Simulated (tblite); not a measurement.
# GeF3 (SMILES [F][Ge]([F])[F]): GFN1-xTB

We compute a calculation of the kind “dissociation” of GeF3. Input form: a Python script.

The calculation is run with tblite 0.8.0.

## Step 1: Starting point

The species is GeF3 (4 atoms), meant as a doublet with charge 0. As SMILES, `[F][Ge]([F])[F]`. The coordinates come from a PBE0-D4/def2-TZVP relaxation.

Bond lengths: F1–Ge2 1.721 Å, Ge2–F3 1.721 Å, Ge2–F4 1.721 Å. Angles: F1–Ge2–F3 106.5°, F1–Ge2–F4 106.5°, F3–Ge2–F4 106.5°.

## Step 2: A calculation of the kind “dissociation” at GFN1-xTB

calc.py

```python
"""GFN1-xTB bond snapping energies"""
import json
import numpy as np
from tblite.interface import Calculator

symbols = ["F", "Ge", "F", "F"]
numbers = np.array([9, 32, 9, 9])
positions = np.array([  # bohr
    [1.460758, -0.910281, 2.502375],
    [0.605468, -0.443519, -0.599610],
    [-2.443605, -1.534458, -0.891384],
    [0.482258, 2.774307, -1.049743],
])

def run(atoms, charge, uhf):
    tb = Calculator("GFN1-xTB", numbers[atoms], positions[atoms], charge=charge, uhf=uhf)
    tb.set("verbosity", 0)
    return tb.singlepoint()

wfn = run(list(range(len(numbers))), 0, 1)
a, b = [0, 1, 2], [3]  # atoms on either side of the bond
channels = [[0, 0, 0, 1], [1, 1, -1, 0], [-1, 1, 1, 0]]  # charge and unpaired electrons of a, then of b
print(f"whole molecule: E = {wfn.get('energy'):.8f} Eh")
print("fragment a:", " ".join(symbols[i] for i in a), "  fragment b:", " ".join(symbols[i] for i in b))
de = []
for qa, na, qb, nb in channels:
    ea, eb = run(a, qa, na).get("energy"), run(b, qb, nb).get("energy")
    de.append(float(ea + eb - wfn.get("energy")))
    print(f"a({qa:+d}, {na}) + b({qb:+d}, {nb}): E(a) = {ea:.6f}, E(b) = {eb:.6f} Eh, snapping energy {de[-1] * 627.5095:.3f} kcal/mol")
out = {k: np.asarray(wfn.get(k)).tolist() for k in ("energy", "gradient", "charges", "dipole", "orbital-energies", "orbital-occupations")}
out.update(symbols=symbols, positions=(positions * 0.529177210903).tolist(), snap=de)
json.dump(out, open("results.json", "w"))
```

The run is started by

```bash
$ python calc.py
```

Log:

```text
whole molecule: E = -17.09858848 Eh
fragment a: F Ge F   fragment b: F
a(+0, 0) + b(+0, 1): E(a) = -11.971790, E(b) = -4.996945 Eh, snapping energy 81.485 kcal/mol
a(+1, 1) + b(-1, 0): E(a) = -11.381226, E(b) = -5.322297 Eh, snapping energy 247.907 kcal/mol
a(-1, 1) + b(+1, 0): E(a) = -12.141382, E(b) = -3.948610 Eh, snapping energy 632.904 kcal/mol
```

It took 0.63 s on 1 thread of Intel Xeon at 2.50GHz (Skylake/Cascade Lake), shared host; peak memory 0.068 GiB.

## Step 3: Results

At GFN1-xTB:

| quantity | value |
| --- | --- |
| total energy | -17.09859 Eh |
| dipole moment | 2.24 D |
| HOMO energy (as the program lists it) | -11.51 eV |
| LUMO energy (as the program lists it) | -5.76 eV |
| largest force on an atom | 1.297 eV/Å |

The largest force is 1.30 eV/Å: the shape isn't a stationary point for this species at this level.
